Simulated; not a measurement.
C4H7B, SMILES BCC=C=C, energies of removing a hydrogen

Program: an electronic-structure code through its Python package.

Contents of `c4h7b.xyz`:
```text
12

B    -1.47820    1.14710   -0.45740
C    -1.24940   -0.31070    0.14170
C     0.03120   -0.90300   -0.36040
C     1.18900   -0.48750    0.08150
C     2.34190   -0.07170    0.52220
H    -1.54930    1.30350   -1.62640
H    -1.58440    2.07500    0.26590
H    -2.09740   -0.95160   -0.17850
H    -1.24380   -0.26740    1.25210
H    -0.00000   -1.73580   -1.05090
H     3.22040   -0.69170    0.40740
H     2.42000    0.89390    1.00280
```

Notebook, run cell by cell (the value of a cell's last expression is shown):

In [1]:
```python
import dft as az


def energy(molecule, charge=0, unpaired=0):
    calc = (
        molecule.calculation()
        .basis(gaussian='6-31G*')
        .functional('R2SCAN0')
    )
    if charge:
        calc = calc.charge(charge)
    if unpaired:
        calc = calc.spin('collinear', total=unpaired)
    return calc.run(threads=1, backend='cpu').report['free_energy_ev']
```

In [2]:
```python
def without(molecule, index):
    rest = az.Crystal.molecule()
    for i, site in enumerate(molecule.cartesian_sites):
        if i != index:
            rest = rest.atom(site.symbol, site.position_ang)
    return rest
```

In [3]:
```python
molecule = az.Crystal.molecule_from_extxyz('c4h7b.xyz')
```

In [4]:
```python
whole = energy(molecule, 0)
hydrogen = energy(az.Crystal.molecule().atom('H', (0, 0, 0)), 0, 1)
print(f'E(molecule) = {whole:.5f} eV, E(H) = {hydrogen:.5f} eV')
for index in [6, 8, 9]:
    radical = energy(without(molecule, index), 0, 1)
    print(f'H{index}: homolysis {(radical + hydrogen - whole):.3f} eV')
```
```text
E(molecule) = -4930.00115 eV, E(H) = -13.55743 eV
H6: homolysis 4.228 eV
H8: homolysis 3.795 eV
H9: homolysis 2.852 eV
```

Reading the output:
- Total energies depend on the basis set; only differences at equal settings carry meaning.
- The geometry is a force-field or estimated start, not a minimum of this method, and the basis set is short of its limit. All parts are taken at fixed geometry, without zero-point energy.
- The expectation value of S² is noticeably off S(S+1) in at least one run, so that state is spin-contaminated.
- It ran for 48 s on 1 thread of Intel(R) Xeon(R) 6975P-C (Granite Rapids), with other jobs on the host, peak memory 0.34 GiB.

(Lines on the test bed's own set-up are left out of the output.)
